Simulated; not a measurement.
# VW: a trial structure relaxed, part 2 of 3

Where does VW go from the start given, nickel arsenide type (P6_3/mmc, No. 194)?

DFT PBE, scalar-relativistic, plane waves, PAW.

## 4. Relaxing cell and atoms

The input, input.yaml:

```yaml
crystal:
  lattice:
    - [3.7611494537, 0.0, 0.0]
    - [-1.8805747268, 3.2572509743, 0.0]
    - [0.0, 0.0, 5.4630114429]
  atoms:
    - { symbol: V, position: [0.0, 0.0, 0.0] }
    - { symbol: V, position: [0.0, 0.0, 0.5] }
    - { symbol: W, position: [0.3333333333, 0.6666666667, 0.25] }
    - { symbol: W, position: [0.6666666667, 0.3333333333, 0.75] }
basis:
  ecutwfc: 420
kpoints:
  mp_grid: { grid: [12, 12, 8] }
hamiltonian:
  xc: pbe
scf:
  occupations: { method: gaussian, width: 0.1 }
output:
  forces: true
  stress: true
  eigenvalues: true
relax:
  adjacent_minimum: "off"
  f_tol: 0.01
  max_steps: 80
  cell: { stress_tol: 0.05 }
```

Started as:

```bash
> dft run input.yaml --threads 1 --pin off --max-ram 2560MiB --backend cpu --events-out ev --progress --plain --runs-dir out
```

Output:

```text
Warning: RAYON_NUM_THREADS=1 ignored (pool sized by the plan → 1); use --threads N
[... 9 set-up lines as earlier in the session ...]
Crystal: 4 atoms, lattice volume = 66.927 Å³
Basis set: ecut = 420 eV, 1291 PW (Γ), exchange–correlation on 54×54×80 points (8 copies of the dense FFT grid, shifted against one another)
Bands: 33, of which v1, the nominal top of the filled ones, is band 27 counted from 1 (26 counted from 0)
[... 1 set-up line as earlier in the session ...]
Space group: P63/mmc (ITA 194), of the structure as read, at distance tolerance 4.1e-5 Å
k-points: 95 of 1152
[... 8 set-up lines as earlier in the session ...]
SCF iter   1: F=—  HF=-26590.465939 eV  |F-HF|=—  |Δ(HF+E_count)|=         —  Δρ=9.42e-3  dr2=4.47e-2  ethr=1.77e-3  ⟨swp⟩=4.1  Hψ=12422  notcnv=0
preconditioner: auto → Kerker (q_TF=auto, 2.632 Å⁻¹)  [metal: Δε(μ)=0.014 eV  Ē_g=3.588 eV  σ=0.100 eV  W_gap=0.08  n_scr=22 (ndim 8)  ℏωp=21.3 eV  f_vac=0.000  D(μ)=3.24/eV (n_scr^D=22)]
SCF iter   2: F=—  HF=-26590.462329 eV  |F-HF|=—  |Δ(HF+E_count)|=   3.61e-3  Δρ=5.01e-3  dr2=1.06e-2  ethr=8.28e-5  ⟨swp⟩=1.0  Hψ=3895  notcnv=0  defer=3
SCF iter   3: F=—  HF=-26590.461201 eV  |F-HF|=—  |Δ(HF+E_count)|=   1.13e-3  Δρ=9.00e-4  dr2=5.11e-4  ethr=1.97e-5  ⟨swp⟩=2.1  Hψ=3715  notcnv=0  defer=3
SCF iter   4: F=—  HF=-26590.461140 eV  |F-HF|=—  |Δ(HF+E_count)|=   6.08e-5  Δρ=2.06e-4  dr2=2.77e-5  ethr=9.46e-7  ⟨swp⟩=2.0  Hψ=3957  notcnv=0  defer=3
SCF iter   5: F=—  HF=-26590.461116 eV  |F-HF|=—  |Δ(HF+E_count)|=   2.40e-5  Δρ=4.14e-5  dr2=1.05e-6  ethr=5.13e-8  ⟨swp⟩=2.0  Hψ=4023  notcnv=0  defer=3
SCF iter   6: F=-26590.461116 eV  HF=-26590.461116 eV  |F-HF|=3.38e-8  |Δ(HF+E_count)|=   8.45e-8  Δρ=1.17e-5  dr2=7.52e-8  ethr=1.85e-10  ⟨swp⟩=8.7  Hψ=12828  notcnv=0
SCF 1 converged in 6 iterations: F = -26590.461116 eV  dr2 = 7.52e-8
relax step   1: F+E_penalty+E_count = -26590.46111584 eV  Δ(F+E_penalty+E_count) = +0.000e0 eV  max|allowed force component| = 1.365e-16 eV/Å  Δτ_max = 0.0000 Å  P = -0.109 GPa  Ω = 66.927 Å³  (6 SCF iters, dr2 threshold 1.00e-7 eV, accepted)
Crystal: 4 atoms, lattice volume = 66.859 Å³
[... 2 set-up lines as earlier in the session ...]
iter 1 solved again at ethr=2.96e-7 eV; its pass at ethr=3.10e-3 eV (dr2=1.60e-4 eV) is discarded
SCF iter   1: F=—  HF=-26590.461628 eV  |F-HF|=—  |Δ(HF+E_count)|=         —  Δρ=4.83e-4  dr2=1.08e-4  ethr=2.96e-7  ⟨swp⟩=2.8  Hψ=15729  notcnv=0
preconditioner: auto → Kerker (q_TF=auto, 2.633 Å⁻¹)  [metal: Δε(μ)=0.023 eV  Ē_g=3.579 eV  σ=0.100 eV  W_gap=0.13  n_scr=22 (ndim 8)  ℏωp=21.3 eV  f_vac=0.000  D(μ)=3.26/eV (n_scr^D=22)]
SCF iter   2: F=—  HF=-26590.461611 eV  |F-HF|=—  |Δ(HF+E_count)|=   1.75e-5  Δρ=2.50e-4  dr2=2.44e-5  ethr=2.01e-7  ⟨swp⟩=1.3  Hψ=3198  notcnv=0
SCF iter   3: F=—  HF=-26590.461609 eV  |F-HF|=—  |Δ(HF+E_count)|=   1.42e-6  Δρ=5.72e-5  dr2=1.96e-6  ethr=4.51e-8  ⟨swp⟩=2.0  Hψ=3784  notcnv=0
iter 4 did not close the SCF: its close was put off for the readings that it lacked (scf_convergence_deferred on its scf_iter line)
SCF iter   4: F=-26590.461609 eV  HF=-26590.461609 eV  |F-HF|=5.06e-8  |Δ(HF+E_count)|=   2.02e-7  Δρ=1.30e-5  dr2=1.13e-7  ethr=3.63e-9  ⟨swp⟩=2.0  Hψ=4062  notcnv=0
iter 5 did not close the SCF: its close was put off for the readings that it lacked (scf_convergence_deferred on its scf_iter line)
SCF iter   5: F=-26590.461609 eV  HF=-26590.461609 eV  |F-HF|=5.60e-10  |Δ(HF+E_count)|=   6.14e-9  Δρ=2.86e-6  dr2=4.52e-9  ethr=2.09e-10  ⟨swp⟩=2.1  Hψ=4075  notcnv=0
SCF iter   6: F=-26590.461609 eV  HF=-26590.461609 eV  |F-HF|=1.71e-10  |Δ(HF+E_count)|=  1.27e-10  Δρ=7.96e-7  dr2=4.60e-10  ethr=8.37e-12  ⟨swp⟩=1.3  Hψ=9123  notcnv=0
SCF 2 converged in 6 iterations: F = -26590.461609 eV  dr2 = 4.60e-10
relax step   2: F+E_penalty+E_count = -26590.46160917 eV  Δ(F+E_penalty+E_count) = -4.933e-4 eV  max|allowed force component| = 8.095e-17 eV/Å  Δτ_max = 0.0000 Å  P = +0.034 GPa  Ω = 66.859 Å³  energy of the carried Pulay correction = +2.459e-5 eV  (6 SCF iters, dr2 threshold 1.60e-7 eV, accepted)
Crystal: 4 atoms, lattice volume = 66.805 Å³
Basis set: ecut = 420 eV, 1303 PW (Γ), exchange–correlation on 54×54×80 points (8 copies of the dense FFT grid, shifted against one another)
iter 1 solved again at ethr=1.52e-5 eV; its pass at ethr=3.10e-3 eV (dr2=8.19e-3 eV) is discarded
SCF iter   1: F=—  HF=-26590.465865 eV  |F-HF|=—  |Δ(HF+E_count)|=         —  Δρ=4.30e-3  dr2=7.82e-3  ethr=1.52e-5  ⟨swp⟩=1.7  Hψ=17289  notcnv=0
preconditioner: auto → Kerker (q_TF=auto, 2.633 Å⁻¹)  [metal: Δε(μ)=0.008 eV  Ē_g=3.594 eV  σ=0.100 eV  W_gap=0.04  n_scr=22 (ndim 8)  ℏωp=21.3 eV  f_vac=0.000  D(μ)=3.67/eV (n_scr^D=34)]
SCF iter   2: F=—  HF=-26590.465286 eV  |F-HF|=—  |Δ(HF+E_count)|=   5.79e-4  Δρ=2.45e-3  dr2=2.67e-3  ethr=1.45e-5  ⟨swp⟩=1.0  Hψ=3135  notcnv=0
SCF iter   3: F=—  HF=-26590.464949 eV  |F-HF|=—  |Δ(HF+E_count)|=   3.37e-4  Δρ=3.33e-4  dr2=7.80e-5  ethr=4.95e-6  ⟨swp⟩=2.1  Hψ=4069  notcnv=0
SCF iter   4: F=—  HF=-26590.464941 eV  |F-HF|=—  |Δ(HF+E_count)|=   8.33e-6  Δρ=1.05e-4  dr2=6.59e-6  ethr=1.44e-7  ⟨swp⟩=2.0  Hψ=4163  notcnv=0
SCF iter   5: F=—  HF=-26590.464941 eV  |F-HF|=—  |Δ(HF+E_count)|=   1.76e-7  Δρ=2.42e-5  dr2=3.35e-7  ethr=1.22e-8  ⟨swp⟩=2.0  Hψ=4050  notcnv=0
SCF iter   6: F=-26590.464941 eV  HF=-26590.464941 eV  |F-HF|=1.99e-9  |Δ(HF+E_count)|=   3.09e-8  Δρ=4.85e-6  dr2=9.96e-9  ethr=4.13e-10  ⟨swp⟩=5.2  Hψ=11728  notcnv=0
SCF 3 converged in 6 iterations: F = -26590.464941 eV  dr2 = 9.96e-9
relax step   3: F+E_penalty+E_count = -26590.46494073 eV  Δ(F+E_penalty+E_count) = -3.332e-3 eV  max|allowed force component| = 4.395e-17 eV/Å  Δτ_max = 0.0000 Å  P = -0.282 GPa  Ω = 66.805 Å³  energy of the carried Pulay correction = +1.198e-5 eV  (6 SCF iters, dr2 threshold 2.23e-7 eV, accepted)
[... from here on, the SCF cycles and remarks between the steps are left out ...]
relax step   4: F+E_penalty+E_count = -26590.49500605 eV  Δ(F+E_penalty+E_count) = -3.007e-2 eV  max|allowed force component| = 2.961e-16 eV/Å  Δτ_max = 0.0000 Å  P = +0.250 GPa  Ω = 66.100 Å³  energy of the carried Pulay correction = +2.366e-4 eV  (6 SCF iters, dr2 threshold 4.00e-7 eV, accepted)
relax step   5: F+E_penalty+E_count = -26590.59781416 eV  Δ(F+E_penalty+E_count) = -1.028e-1 eV  max|allowed force component| = 2.498e-16 eV/Å  Δτ_max = 0.0000 Å  P = -0.203 GPa  Ω = 65.552 Å³  energy of the carried Pulay correction = +3.958e-4 eV  (6 SCF iters, dr2 threshold 4.00e-7 eV, accepted)
relax step   6: F+E_penalty+E_count = -26590.82424070 eV  Δ(F+E_penalty+E_count) = -2.264e-1 eV  max|allowed force component| = 3.007e-16 eV/Å  Δτ_max = 0.0000 Å  P = +0.646 GPa  Ω = 64.320 Å³  energy of the carried Pulay correction = +8.470e-4 eV  (6 SCF iters, dr2 threshold 4.00e-7 eV, accepted)
relax step   7: F+E_penalty+E_count = -26591.17762959 eV  Δ(F+E_penalty+E_count) = -3.534e-1 eV  max|allowed force component| = 9.252e-17 eV/Å  Δτ_max = 0.0000 Å  P = +0.744 GPa  Ω = 63.118 Å³  energy of the carried Pulay correction = +1.295e-3 eV  (6 SCF iters, dr2 threshold 4.00e-7 eV, accepted)
relax step   8: F+E_penalty+E_count = -26591.58693426 eV  Δ(F+E_penalty+E_count) = -4.093e-1 eV  max|allowed force component| = 2.220e-16 eV/Å  Δτ_max = 0.0000 Å  P = +1.071 GPa  Ω = 61.607 Å³  energy of the carried Pulay correction = +1.890e-3 eV  (6 SCF iters, dr2 threshold 4.00e-7 eV, accepted)
relax step   9: F+E_penalty+E_count = -26591.90738542 eV  Δ(F+E_penalty+E_count) = -3.205e-1 eV  max|allowed force component| = 1.758e-16 eV/Å  Δτ_max = 0.0000 Å  P = +1.589 GPa  Ω = 59.832 Å³  energy of the carried Pulay correction = +2.620e-3 eV  (6 SCF iters, dr2 threshold 4.00e-7 eV, accepted)
relax step  10: F+E_penalty+E_count = -26591.93809951 eV  Δ(F+E_penalty+E_count) = -3.071e-2 eV  max|allowed force component| = 2.683e-16 eV/Å  Δτ_max = 0.0000 Å  P = -0.080 GPa  Ω = 58.639 Å³  energy of the carried Pulay correction = +3.102e-3 eV  (6 SCF iters, dr2 threshold 4.00e-7 eV, accepted)
relax step  11: F+E_penalty+E_count = -26591.29081317 eV  Δ(F+E_penalty+E_count) = +6.473e-1 eV  max|allowed force component| = 3.053e-16 eV/Å  Δτ_max = 0.0000 Å  P = -27.133 GPa  Ω = 66.918 Å³  energy of the carried Pulay correction = -5.446e-4 eV  (6 SCF iters, dr2 threshold 4.00e-7 eV, rejected (line search))
relax step  12: F+E_penalty+E_count = -26591.96225082 eV  Δ(F+E_penalty+E_count) = -2.415e-2 eV  max|allowed force component| = 2.961e-16 eV/Å  Δτ_max = 0.0000 Å  P = -0.561 GPa  Ω = 59.566 Å³  energy of the carried Pulay correction = +2.706e-3 eV  (9 SCF iters, accepted)
relax step  13: F+E_penalty+E_count = -26591.96518415 eV  Δ(F+E_penalty+E_count) = -2.933e-3 eV  max|allowed force component| = 3.978e-16 eV/Å  Δτ_max = 0.0000 Å  P = -0.058 GPa  Ω = 59.258 Å³  energy of the carried Pulay correction = +2.841e-3 eV  (6 SCF iters, dr2 threshold 4.00e-7 eV, accepted)
relax step  14: F+E_penalty+E_count = -26591.96519151 eV  Δ(F+E_penalty+E_count) = -7.369e-6 eV  max|allowed force component| = 1.156e-16 eV/Å  Δτ_max = 0.0000 Å  P = -0.000 GPa  Ω = 59.251 Å³  energy of the carried Pulay correction = +2.844e-3 eV  (6 SCF iters, dr2 threshold 4.10e-8 eV, accepted)
relax step  15: F+E_penalty+E_count = -26592.48313714 eV  Δ(F+E_penalty+E_count) = -5.179e-1 eV  max|allowed force component| = 1.989e-16 eV/Å  Δτ_max = 0.0000 Å  P = +9.028 GPa  Ω = 59.251 Å³  stress off target by 2.58e1 GPa  SCF on the basis re-selected at this cell (its energy is not comparable with the rows above)  (8 SCF iters)
relax step  16: F+E_penalty+E_count = -26592.76476657 eV  Δ(F+E_penalty+E_count) = -2.816e-1 eV  max|allowed force component| = 9.714e-17 eV/Å  Δτ_max = 0.0000 Å  P = +5.940 GPa  Ω = 59.688 Å³  energy of the carried Pulay correction = -2.087e-4 eV  (6 SCF iters, dr2 threshold 4.00e-7 eV, accepted)
relax step  17: F+E_penalty+E_count = -26592.92288863 eV  Δ(F+E_penalty+E_count) = -1.581e-1 eV  max|allowed force component| = 1.527e-16 eV/Å  Δτ_max = 0.0000 Å  P = +2.586 GPa  Ω = 60.328 Å³  energy of the carried Pulay correction = -5.193e-4 eV  (6 SCF iters, dr2 threshold 4.00e-7 eV, accepted)
relax step  18: F+E_penalty+E_count = -26592.98985735 eV  Δ(F+E_penalty+E_count) = -6.697e-2 eV  max|allowed force component| = 8.327e-17 eV/Å  Δτ_max = 0.0000 Å  P = +1.119 GPa  Ω = 60.555 Å³  energy of the carried Pulay correction = -6.186e-4 eV  (6 SCF iters, dr2 threshold 4.00e-7 eV, accepted)
relax step  19: F+E_penalty+E_count = -26592.99719036 eV  Δ(F+E_penalty+E_count) = -7.333e-3 eV  max|allowed force component| = 1.619e-16 eV/Å  Δτ_max = 0.0000 Å  P = +0.015 GPa  Ω = 60.806 Å³  energy of the carried Pulay correction = -7.387e-4 eV  (6 SCF iters, dr2 threshold 4.00e-7 eV, accepted)
relax step  20: F+E_penalty+E_count = -26592.99769885 eV  Δ(F+E_penalty+E_count) = -5.085e-4 eV  max|allowed force component| = 1.712e-16 eV/Å  Δτ_max = 0.0000 Å  P = +0.137 GPa  Ω = 60.758 Å³  energy of the carried Pulay correction = -7.124e-4 eV  (6 SCF iters, dr2 threshold 4.00e-7 eV, accepted)
relax step  21: F+E_penalty+E_count = -26592.99769764 eV  Δ(F+E_penalty+E_count) = +1.215e-6 eV  max|allowed force component| = 1.087e-16 eV/Å  Δτ_max = 0.0000 Å  P = +0.001 GPa  Ω = 60.795 Å³  energy of the carried Pulay correction = -7.311e-4 eV  (6 SCF iters, dr2 threshold 5.41e-8 eV, accepted)
relax step  22: F+E_penalty+E_count = -26593.00590966 eV  Δ(F+E_penalty+E_count) = -8.212e-3 eV  max|allowed force component| = 8.789e-17 eV/Å  Δτ_max = 0.0000 Å  P = +0.258 GPa  Ω = 60.795 Å³  stress off target by 7.27e-1 GPa  SCF on the basis re-selected at this cell (its energy is not comparable with the rows above)  (7 SCF iters)
relax step  23: F+E_penalty+E_count = -26593.00666818 eV  Δ(F+E_penalty+E_count) = -7.585e-4 eV  max|allowed force component| = 2.920e-17 eV/Å  Δτ_max = 0.0000 Å  P = +0.047 GPa  Ω = 60.845 Å³  energy of the carried Pulay correction = -1.576e-5 eV  (6 SCF iters, dr2 threshold 4.00e-7 eV, accepted)
relax step  24: F+E_penalty+E_count = -26593.00668459 eV  Δ(F+E_penalty+E_count) = -1.641e-5 eV  max|allowed force component| = 3.701e-17 eV/Å  Δτ_max = 0.0000 Å  P = +0.002 GPa  Ω = 60.856 Å³  energy of the carried Pulay correction = -1.959e-5 eV  (6 SCF iters, dr2 threshold 3.63e-8 eV, accepted)
iter 1 solved again at ethr=7.20e-9 eV; its pass at ethr=3.10e-3 eV (dr2=3.89e-6 eV) is discarded
SCF iter   1: F=—  HF=-26593.006696 eV  |F-HF|=—  |Δ(HF+E_count)|=         —  Δρ=7.05e-5  dr2=7.27e-8  ethr=7.20e-9  ⟨swp⟩=3.8  Hψ=21879  notcnv=0
SCF iter   2: F=—  HF=-26593.006707 eV  |F-HF|=—  |Δ(HF+E_count)|=   1.05e-5  Δρ=3.59e-5  dr2=1.93e-8  ethr=1.35e-10  ⟨swp⟩=1.6  Hψ=3321  notcnv=0
SCF iter   3: F=—  HF=-26593.006708 eV  |F-HF|=—  |Δ(HF+E_count)|=   1.50e-6  Δρ=7.03e-7  dr2=2.86e-10  ethr=3.56e-11  ⟨swp⟩=1.0  Hψ=3135  notcnv=0
iter 4 did not close the SCF: its close was put off for the readings that it lacked (scf_convergence_deferred on its scf_iter line)
SCF iter   4: F=-26593.006708 eV  HF=-26593.006708 eV  |F-HF|=7.28e-12  |Δ(HF+E_count)|=  7.28e-12  Δρ=2.78e-7  dr2=2.59e-11  ethr=1.00e-12  ⟨swp⟩=1.7  Hψ=3432  notcnv=0
iter 5 did not close the SCF: its close was put off for the readings that it lacked (scf_convergence_deferred on its scf_iter line)
SCF iter   5: F=-26593.006708 eV  HF=-26593.006708 eV  |F-HF|=7.28e-12  |Δ(HF+E_count)|=  1.82e-11  Δρ=4.69e-8  dr2=1.10e-12  ethr=1.00e-12  ⟨swp⟩=1.0  Hψ=3135  notcnv=0
iter 6 did not close the SCF: its close was put off for the readings that it lacked (scf_convergence_deferred on its scf_iter line)
SCF iter   6: F=-26593.006708 eV  HF=-26593.006708 eV  |F-HF|=7.28e-12  |Δ(HF+E_count)|=    0.00e0  Δρ=8.63e-9  dr2=2.91e-14  ethr=1.00e-12  ⟨swp⟩=1.0  Hψ=3135  notcnv=0
iter 7 did not close the SCF: its close was put off for the readings that it lacked (scf_convergence_deferred on its scf_iter line)
SCF iter   7: F=-26593.006708 eV  HF=-26593.006708 eV  |F-HF|=1.09e-11  |Δ(HF+E_count)|=  1.09e-11  Δρ=2.40e-9  dr2=2.37e-15  ethr=1.00e-12  ⟨swp⟩=1.0  Hψ=3135  notcnv=0
SCF iter   8: F=-26593.006708 eV  HF=-26593.006708 eV  |F-HF|=0.00e0  |Δ(HF+E_count)|=  1.09e-11  Δρ=5.27e-10  dr2=1.18e-16  ethr=1.00e-12  ⟨swp⟩=1.1  Hψ=6667  notcnv=0
SCF 25 converged in 8 iterations: F = -26593.006708 eV  dr2 = 1.18e-16
relax step  25: F+E_penalty+E_count = -26593.00670811 eV  Δ(F+E_penalty+E_count) = -2.352e-5 eV  max|allowed force component| = 3.701e-17 eV/Å  Δτ_max = 0.0000 Å  P = +0.001 GPa  Ω = 60.856 Å³  stress off target by 5.07e-3 GPa  SCF on the basis re-selected at this cell (its energy is not comparable with the rows above)  (8 SCF iters)
basis re-selected at this cell: Δ(F+E_penalty+E_count) = -2.352e-5 eV, ΔP = -0.001 GPa vs the last step (what re-selecting the basis moved, of the pressure what is left beyond the Pulay correction that the steps carried, after the strain that the cell walked since its last selection, with what the two solves' SCF thresholds leave and, on support functions, any second-order correction that the steps lacked; it is no measure of the basis error at this ecutwfc). This SCF's stress stands 5.07e-3 GPa from its target on what of the cell is left free (relax.cell.stress_tol is 5.00e-2 GPa) and its largest allowed force component is 3.70e-17 eV/Å (relax.f_tol is 1.00e-2 eV/Å): within both
SCF converged after 8 iterations
Free energy (F): -26593.006708 eV
Harris-Foulkes:  -26593.006708 eV  (|F-HF|=0.00e0)
Internal energy: -26592.984000 eV  (E = F + TS)
E sigma→0 (E₀):  -26592.995354 eV
Entropy (-TS):   -0.022708 eV (-5.677 meV/atom)
Fermi energy:    18.883105 eV
--- Per-component energies (eV) ---
  E_band       = -484.770293
  E_kinetic    = 1570.885543
  E_local      = -3126.287684  (includes V_loc(G=0)·N_el)
  E_nonlocal   = -88.178332
  E_hartree    = 1305.200911
  E_xc         = -793.512284
  E_vxc        = -806.741168  (∫ρ·V_xc dr)
  E_paw        = -19350.320985  (= ΣΔE_a)
  E_vpaw       = -644.850879  (= ΣTr[D̂ρ^β])
  E_aug_tail   = 0.000406  (compensation charges beyond the density's cutoff)
  E_ewald      = -6110.771575
  E_smearing   = -0.022708  (= −TS)
  E_closure    = 0.000000  (closes the sum)
  Σ components = -26593.006708   (vs F -26593.006708, Δ=0.00e0)
--- Forces (eV/Å), atoms counted from 1 ---
  atom   1  V      0.00000000     0.00000000     0.00000000
  atom   2  V     -0.00000000    -0.00000000     0.00000000
  atom   3  W     -0.00000000     0.00000000     0.00000000
  atom   4  W      0.00000000     0.00000000    -0.00000000
  max |Σ_I F_I| component: 3.27e-31 eV/Å
--- Stress (GPa, compression-positive) ---
       -0.001161      -0.000000      -0.000000
        0.000000      -0.001161      -0.000000
       -0.000000      -0.000000       0.005066
  P = ⅓ Tr σ = 0.0009 GPa (0.009 kbar)
--- Band table (eV; the first three rows and the last of 95) ---
  k-point 0: bands = ["-54.4725", "-54.4720", "-45.0524", "-45.0501", "-19.3920", "-18.8531", "-18.7905", "-18.7905", "-18.7685", "-18.7594", "-18.7594", "-18.3800", "-18.3800", "-18.3466", "-18.3466", "-18.1918", "10.8062", "12.3578", "14.4888", "14.5118", "17.9177", "17.9177", "18.2279", "18.2985", "18.2985", "18.7661", "18.7661", "18.8661", "19.2371", "19.2371", "19.8949", "20.0027", "20.0027"]
  k-point 1: bands = ["-54.4725", "-54.4720", "-45.0523", "-45.0502", "-19.3812", "-18.9341", "-18.7894", "-18.7894", "-18.7607", "-18.7607", "-18.6861", "-18.3786", "-18.3786", "-18.3478", "-18.3478", "-18.2041", "10.8485", "12.2656", "14.5180", "14.5210", "17.9388", "17.9388", "18.3185", "18.3243", "18.3243", "18.7077", "18.7077", "18.9094", "19.1843", "19.1843", "19.8576", "20.0760", "20.0760"]
  k-point 2: bands = ["-54.4724", "-54.4720", "-45.0521", "-45.0504", "-19.3492", "-19.0406", "-18.7863", "-18.7863", "-18.7643", "-18.7643", "-18.5755", "-18.3747", "-18.3747", "-18.3512", "-18.3512", "-18.2402", "10.9733", "12.0312", "14.5461", "14.5732", "18.0013", "18.0013", "18.3986", "18.3986", "18.5698", "18.5698", "18.5842", "19.0301", "19.0472", "19.0472", "19.7511", "20.2588", "20.2588"]
  k-point 94: bands = ["-54.4054", "-54.4054", "-44.9987", "-44.9987", "-19.2081", "-19.2081", "-19.1470", "-19.1470", "-18.9864", "-18.9864", "-18.8612", "-18.8612", "-18.5645", "-18.5645", "-18.4644", "-18.4644", "15.8314", "15.8314", "16.1960", "16.1960", "16.3239", "16.3239", "16.5813", "16.5813", "17.7638", "17.7638", "18.5624", "18.5624", "20.1955", "20.1955", "21.1436", "21.1436", "21.8593"]
--- Relaxed structure (22 steps of the walk, 21 accepted, 3 SCFs on fresh bases) ---
  F+E_penalty+E_count = -26593.00670811 eV   max|allowed force component| = 3.701e-17 eV/Å   (the final SCF, on the basis selected at the relaxed cell)
  cell:  # Å, volume = 60.8562 Å³
    - [2.89681920250651, -2.2233539684237907e-11, -3.212362786261194e-33]
    - [-1.4484096012340002, 2.5087190195523323, 1.367253084665963e-34]
    - [-3.6293389374343706e-33, -5.1828417700810646e-33, 8.373967080439085]
  atoms:
    - { symbol: V, position: [-7.909684611751432e-34, -8.160822054026216e-34, -1.2656692370966513e-34] }
    - { symbol: V, position: [-6.212916470211277e-34, -7.0275456329335005e-34, 0.5] }
    - { symbol: W, position: [0.3333333333333334, 0.6666666666666667, 0.25] }
    - { symbol: W, position: [0.6666666666666667, 0.33333333333333326, 0.75] }
```

It took 3.6 min on 1 thread of Arm Neoverse V2, shared host; peak memory 0.46 GiB.

Step by step:

```
step  E - E(step 1) (eV/cell)  largest force component (eV/Å)  pressure (GPa)  volume (Å³)
   1                   0.0000                          0.0000           -0.11        66.93
   2                  -0.0005                          0.0000            0.03        66.86
   3                  -0.0038                          0.0000           -0.28        66.80
   4                  -0.0339                          0.0000            0.25        66.10
   5                  -0.1367                          0.0000           -0.20        65.55
   6                  -0.3631                          0.0000            0.65        64.32
   7                  -0.7165                          0.0000            0.74        63.12
   8                  -1.1258                          0.0000            1.07        61.61
   9                  -1.4463                          0.0000            1.59        59.83
  10                  -1.4770                          0.0000           -0.08        58.64
  11                  -0.8297                          0.0000          -27.13        66.92
  12                  -1.5011                          0.0000           -0.56        59.57
  13                  -1.5041                          0.0000           -0.06        59.26
  14                  -1.5041                          0.0000            0.00        59.25
  15                  -2.0220                          0.0000            9.03        59.25
  16                  -2.3037                          0.0000            5.94        59.69
  17                  -2.4618                          0.0000            2.59        60.33
  18                  -2.5287                          0.0000            1.12        60.56
  19                  -2.5361                          0.0000            0.02        60.81
  20                  -2.5366                          0.0000            0.14        60.76
  21                  -2.5366                          0.0000            0.00        60.79
  22                  -2.5448                          0.0000            0.26        60.79
  23                  -2.5456                          0.0000            0.05        60.84
  24                  -2.5456                          0.0000            0.00        60.86
  25                  -2.5456                          0.0000            0.00        60.86
```

Step 1 is the start. Steps 15, 22, 25 each repeat the geometry before them on a plane-wave basis chosen anew, so the energy can jump there without any move. Step 11 was tried and not accepted.

|  | before | after | change |
| --- | --- | --- | --- |
| a (Å) | 3.761 | 2.897 | -23.0 % |
| b (Å) | 3.761 | 2.897 | -23.0 % |
| c (Å) | 5.463 | 8.374 | +53.3 % |
| volume (Å³/atom) | 16.73 | 15.21 | -9.1 % |
| shortest distance (Å) | 2.565 | 2.680 | +4.5 % |
| space group (0.01 Å) | P6_3/mmc | P6_3/mmc | same |

Forces and stress were held to the start's 24 operations: a distortion of lower symmetry was not tested.

[end of part 2 of 3]
